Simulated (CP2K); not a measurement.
# PM3 run of CH2FNSi (SMILES FC1=N[SiH2]1)

Aim: the vertical singlet–triplet gap of CH2FNSi at PM3, from 2 runs. 

The calculation is run with CP2K 2026.2.

2 further runs of the same task are left out: 1 that didn't finish, 1 set aside as unsound or not needed.

### Step 1. The system as given

CH2FNSi has 6 atoms, charge 0, and is taken as a singlet. SMILES: `FC1=N[SiH2]1`. The shape is that of a PBE0-D4/def2-TZVP optimisation.

Bond lengths: F1–C2 1.313 Å, C2–N3 1.261 Å, C2–Si4 1.766 Å, N3–Si4 1.801 Å, Si4–H5 1.477 Å, Si4–H6 1.477 Å. Angles: F1–C2–N3 128.8°, F1–C2–Si4 160.4°, N3–C2–Si4 70.8°, C2–N3–Si4 67.8°, C2–Si4–N3 41.4°, C2–Si4–H5 122.2°, C2–Si4–H6 122.2°, N3–Si4–H5 118.8°, N3–Si4–H6 118.8°, H5–Si4–H6 113.7°.

### Step 2. Energy and forces at PM3

Input file molecule.xyz:

```xyz
6

F      1.423100    -1.608300     0.851500
C      0.513000    -0.815400     0.333600
N     -0.624100    -1.110900    -0.124500
Si    -0.284400     0.654600    -0.233900
H      0.001700     1.243400    -1.557500
H     -0.987300     1.572700     0.684600
```

Input file qs.inp:

```
&GLOBAL
    PROJECT qs
    RUN_TYPE ENERGY_FORCE
    PRINT_LEVEL MEDIUM
&END
&FORCE_EVAL
    METHOD QS
    &DFT
        &QS
            METHOD PM3
            EPS_DEFAULT 1.0E-10
            &SE
                &COULOMB
                    CUTOFF [angstrom] 50
                    RC_RANGE [angstrom] 0
                &END
                &EXCHANGE
                    CUTOFF [angstrom] 50
                    RC_RANGE [angstrom] 0
                &END
            &END
        &END
        &POISSON
            PERIODIC NONE
            POISSON_SOLVER ANALYTIC
        &END
        &SCF
            SCF_GUESS ATOMIC
            EPS_SCF 1.0E-06
            MAX_SCF 100
            ADDED_MOS 4
            &DIAGONALIZATION
                ALGORITHM STANDARD
            &END
            &MIXING
                METHOD DIRECT_P_MIXING
                ALPHA 0.4
            &END
        &END
        &PRINT
            &MOMENTS
                PERIODIC F
                REFERENCE COM
                MAX_MOMENT 1
            &END
            &MO ON
                ENERGIES T
                OCCUPATION_NUMBERS T
                NDIGITS 6
                &EACH
                    QS_SCF 0
                &END
                ADD_LAST NUMERIC
            &END
            &HIRSHFELD OFF
            &END
        &END
    &END
    &SUBSYS
        &CELL
            ABC 18.4 19.2 18.4
            PERIODIC NONE
        &END
        &TOPOLOGY
            COORD_FILE_NAME molecule.xyz
            COORD_FILE_FORMAT XYZ
            &CENTER_COORDINATES
            &END
        &END
    &END
    &PRINT
        &FORCES ON
        &END
    &END
&END
```

Command:

```bash
$ OMP_NUM_THREADS=1 cp2k.psmp -i qs.inp -o qs.out
```

What it wrote:

```text
CP2K| version string:                                       CP2K version 2026.2
[...]
 GLOBAL| Method name                                                        CP2K
[...]
 GLOBAL| Run type                                                   ENERGY_FORCE
[...]
                             - Atoms:                                          6
[...]
                             - Spherical basis functions:                     18
[...]
 Number of electrons:                                                         22
[...]
     1 P_Mix/Diag. 0.40E+00    0.0     0.68886625       -26.1333212783 -2.61E+01
[...]
    17 DIIS/Diag.  0.13E-06    0.0     0.00000020       -30.2088733112 -3.85E-12
  *** SCF run converged in    17 steps ***
  Core-core repulsion energy [eV]:                           1085.11177801461099
  Core Hamiltonian energy [eV]:                             -1352.65644376007890
  Two-electron integral energy [eV]:                        -1108.96116360158180
  Electronic energy [eV]:                                   -1907.13702556086969
  Total energy [eV]:                                         -822.02524754625858
  Atomic reference energy [eV]:                               822.64444758758736
  Heat of formation [kcal/mol]:                                14.27909330190510
[...]
 SE_DIPOLE| Moment [Debye]         -0.36924654      -3.20925152       0.30826822
 SE_DIPOLE| Derivative [a.u.]       0.00000000       0.00000000       0.00000000
 ENERGY| Total FORCE_EVAL ( QS ) energy [hartree]            -30.208873311241121
 FORCES| Atomic forces [hartree/bohr]
 FORCES|   Atom     x               y               z               |f|
 FORCES|      1  3.26626989E-03 -1.11858640E-02  3.08043365E-03   1.20532627E-02
 FORCES|      2  4.30102075E-02  3.17115184E-02  1.43208405E-02   5.53225525E-02
 FORCES|      3 -4.60725703E-02 -2.52546810E-02 -1.66119873E-02   5.51038906E-02
 FORCES|      4 -4.91977214E-03  2.36979823E-03 -2.51171776E-03   6.01072605E-03
 FORCES|      5  3.43465881E-03  8.24987543E-04 -1.58528323E-03   3.87177072E-03
 FORCES|      6  1.28120622E-03  1.53424080E-03  3.30771411E-03   3.86475832E-03
 FORCES| Sum     1.37390099E-15  0.00000000E+00  1.28369537E-16
 FORCES| Total atomic force                                       1.37988502E-15
[...]
```

It took 0.4 s on 1 thread of Arm Neoverse N1, shared host; peak memory 0.14 GiB.

### Step 3. The triplet at the same level

molecule.xyz is that of step 2.

Input file qs.inp:

```
&global
    project qs
    run_type ENERGY_FORCE
    print_level MEDIUM
&end

&force_eval
    method Quickstep
    &dft
        charge 0
        multiplicity 3
        lsd T
        &qs
            method PM3
            eps_default 1.0E-10
            &se
                &coulomb
                    cutoff [angstrom] 50
                    rc_range [angstrom] 0
                &end
                &exchange
                    cutoff [angstrom] 50
                    rc_range [angstrom] 0
                &end
            &end
        &end
        # isolated system
        &poisson
            periodic NONE
            poisson_solver ANALYTIC
        &end
        &scf
            scf_guess ATOMIC
            eps_scf 1.0E-06
            max_scf 100
            added_mos 8
            &diagonalization
                algorithm STANDARD
            &end
            &mixing
                method DIRECT_P_MIXING
                alpha 0.4
            &end
        &end
        &print
            &moments
                periodic F
                reference COM
                max_moment 1
            &end
            &mo ON
                energies T
                occupation_numbers T
                ndigits 6
                &each
                    qs_scf 0
                &end
                add_last NUMERIC
            &end
            &hirshfeld OFF
            &end
        &end
    &end
    &subsys
        # vacuum box
        &cell
            abc [angstrom] 18.4 19.2 18.4
            periodic NONE
        &end
        &topology
            coord_file_name molecule.xyz
            coord_file_format XYZ
            &center_coordinates
            &end
        &end
    &end
    &print
        &forces ON
        &end
    &end
&end
```

Command:

```bash
$ OMP_NUM_THREADS=1 cp2k.psmp qs.inp > qs.out
```

What it wrote:

```text
CP2K| version string:                                       CP2K version 2026.2
[...]
 GLOBAL| Method name                                                        CP2K
[...]
 GLOBAL| Run type                                                   ENERGY_FORCE
[...]
 *** WARNING in qs_environment.F:2210 :: More added MOs requested than     ***
 *** available. The full set of unoccupied MOs will be used. Use           ***
 *** 'ADDED_MOS -1' to always use all available MOs and to get rid of this ***
[...]
                             - Atoms:                                          6
[...]
                             - Spherical basis functions:                     18
[...]
 Number of electrons:                                                         12
[...]
     1 P_Mix/Diag. 0.40E+00    0.0     0.39979928       -26.1333212783 -2.61E+01
[...]
    24 DIIS/Diag.  0.28E-06    0.0     0.00000086       -30.1394281101 -2.78E-12
  *** SCF run converged in    24 steps ***
  Core-core repulsion energy [eV]:                           1085.11177801461099
  Core Hamiltonian energy [eV]:                             -1343.32729659283268
  Two-electron integral energy [eV]:                        -1123.84005788371155
  Electronic energy [eV]:                                   -1905.24732553468857
  Total energy [eV]:                                         -820.13554752007735
  Atomic reference energy [eV]:                               822.64444758758736
  Heat of formation [kcal/mol]:                                57.85661459623801
[...]
 SE_DIPOLE| Moment [Debye]          0.96457844      -0.45707699       0.49252925
 SE_DIPOLE| Derivative [a.u.]       0.00000000       0.00000000       0.00000000
 ENERGY| Total FORCE_EVAL ( QS ) energy [hartree]            -30.139428110067065
 FORCES| Atomic forces [hartree/bohr]
 FORCES|   Atom     x               y               z               |f|
 FORCES|      1 -2.84409953E-03  1.12834230E-02 -2.91404984E-03   1.19956752E-02
 FORCES|      2  3.78075705E-02 -8.06877312E-02  2.85268596E-02   9.35612317E-02
 FORCES|      3 -3.77233399E-03  1.82847883E-02 -4.34856887E-03   1.91696123E-02
 FORCES|      4 -1.94207115E-02  5.07906629E-02 -1.60125186E-02   5.66855909E-02
 FORCES|      5 -5.18578077E-03 -6.42949817E-05 -4.21454309E-03   6.68272620E-03
 FORCES|      6 -6.58464478E-03  3.93152097E-04 -1.03717922E-03   6.67741388E-03
 FORCES| Sum    -1.09634524E-15 -3.33066907E-16  4.30211422E-16
 FORCES| Total atomic force                                       1.22392333E-15
[...]
```

Wall time 0.44 s (1 thread of Arm Neoverse N1, shared host); peak memory 0.14 GiB.

### Step 4. Summary of results

At PM3:

```
                                          quantity          value
                             singlet: total energy   -30.20887 Eh
                            singlet: dipole moment         3.25 D
                              singlet: HOMO energy       -9.35 eV
                              singlet: LUMO energy       -0.95 eV
                            singlet: HOMO–LUMO gap        8.40 eV
singlet: heat of formation at this unrelaxed shape  14.3 kcal/mol
                 singlet: largest force on an atom     2.845 eV/Å
                             triplet: total energy   -30.13943 Eh
                            triplet: dipole moment         1.18 D
       triplet: HOMO energy (highest over α and β)       -7.29 eV
        triplet: LUMO energy (lowest over α and β)       -2.85 eV
triplet: heat of formation at this unrelaxed shape  57.9 kcal/mol
                 triplet: largest force on an atom     4.811 eV/Å
  vertical energy of the triplet above the singlet       1.890 eV
```

At this shape the triplet lies 1.89 eV (44 kcal/mol) above the singlet. The largest force (singlet) is 2.84 eV/Å: the shape isn't a stationary point for this species at this level.
